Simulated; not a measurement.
**Zn3Br2: one candidate structure**

Aim: relax Zn3Br2 from this start, anti-tetradymite type (R-3m, No. 166), and see where it ends.

Program: an electronic-structure code. Level of theory: DFT PBE, scalar-relativistic, plane waves, PAW. These are calculated values, not measurements.

## (1) The structure to begin with

It takes space group R-3m (No. 166, trigonal). The conventional cell has a = 3.716 Å, b = 3.716 Å, c = 25.836 Å, α = 90.00°, β = 90.00°, γ = 120.00°. Around Zn (site symmetry -3m) lie 6 Br at 2.75 Å. Zn (site symmetry 3m) has 3 Br at 2.60 Å as nearest neighbours. Br (site symmetry 3m) is surrounded by 6 Zn at 2.60 to 2.75 Å.

As a file:

```xyz
5
Lattice="1.8578 1.0726 8.6120 -1.8578 1.0726 8.6120 0.0000 -2.1452 8.6120" Properties=species:S:1:pos:R:3 pbc="T T T"
Zn    0.0000    0.0000    0.0000
Zn    0.0000    0.0000    5.4126
Zn    0.0000    0.0000   20.4233
Br    0.0000    0.0000   10.3344
Br    0.0000    0.0000   15.5016
```

## (2) A first look at the start

input.yaml

```yaml
crystal:
  lattice:
    - [1.8578313956, 1.0726194563, 8.6119909139]
    - [-1.8578313956, 1.0726194563, 8.6119909139]
    - [0.0, -2.1452389127, 8.6119909139]
  atoms:
    - { symbol: Zn, position: [0.0, 0.0, 0.0] }
    - { symbol: Zn, position: [0.2095, 0.2095, 0.2095] }
    - { symbol: Zn, position: [0.7905, 0.7905, 0.7905] }
    - { symbol: Br, position: [0.4, 0.4, 0.4] }
    - { symbol: Br, position: [0.6, 0.6, 0.6] }
basis:
  ecutwfc: 420
kpoints:
  mp_grid: { grid: [6, 6, 6] }
hamiltonian:
  xc: pbe
scf:
  occupations: { method: gaussian, width: 0.1 }
  lower_state_search: "off"
output:
  forces: true
  stress: true
  eigenvalues: true
```

Command:

```bash
> dft run input.yaml --threads 1 --pin off --max-ram 2560MiB --backend cpu --events-out ev --progress --plain --runs-dir out
```

The program printed, shortened:

```text
Warning: RAYON_NUM_THREADS=1 ignored (pool sized by the plan → 1); use --threads N
[...]
Pseudopotentials: kind: paw
Pseudopotential: Zn, paw, valence charge 12, recommended cutoff 420 eV (normal), Zn.paw
Pseudopotential: Br, paw, valence charge 7, recommended cutoff 420 eV (normal), Br.paw
Functional definition: PBE
[...]
Crystal: 5 atoms, lattice volume = 102.969 Å³
Basis set: ecut = 420 eV, 2021 PW (Γ), FFT grids on a1−a3, a2−a3, a3, exchange–correlation on 50×50×120 points (8 copies of the dense FFT grid, shifted against one another)
Bands: 30, of which v1, the nominal top of the filled ones, is band 25 counted from 1 (24 counted from 0)
Symmetry: 12 space group operations
[...]
SCF converged after 9 iterations
Free energy (F): -15522.950169 eV
[...]
E sigma→0 (E₀):  -15522.941572 eV
Entropy (-TS):   -0.017193 eV (-3.439 meV/atom)
Fermi energy:    8.621263 eV
[...]
--- Forces (eV/Å), atoms counted from 1 ---
  atom   1  Zn    -0.00000000    -0.00000000    -0.00000000
  atom   2  Zn     0.00000000     0.00000000    -1.95800023
  atom   3  Zn     0.00000000    -0.00000000     1.95800023
  atom   4  Br     0.00000000     0.00000000    -0.07147268
  atom   5  Br    -0.00000000    -0.00000000     0.07147268
[...]
--- Stress (GPa, compression-positive) ---
        8.038949       0.000000       0.000000
        0.000000       8.038949      -0.000000
       -0.000000      -0.000000       8.487251
  P = ⅓ Tr σ = 8.1884 GPa (81.884 kbar)
--- Band table (eV; the first three rows and the last of 32) ---
[... band rows left out ...]
[...]
```

Wall time 13 s (1 thread of Intel Xeon Platinum 8259CL at 2.50GHz (Skylake/Cascade Lake), shared host); peak memory 0.43 GiB.

The probe gives pressure 8.2 GPa, largest force 1.96 eV/Å, gap on this mesh none (metal). With stress or forces this large, a rough relaxation on a coarse mesh goes ahead of the careful one.

(Continued in part 2 of 3.)
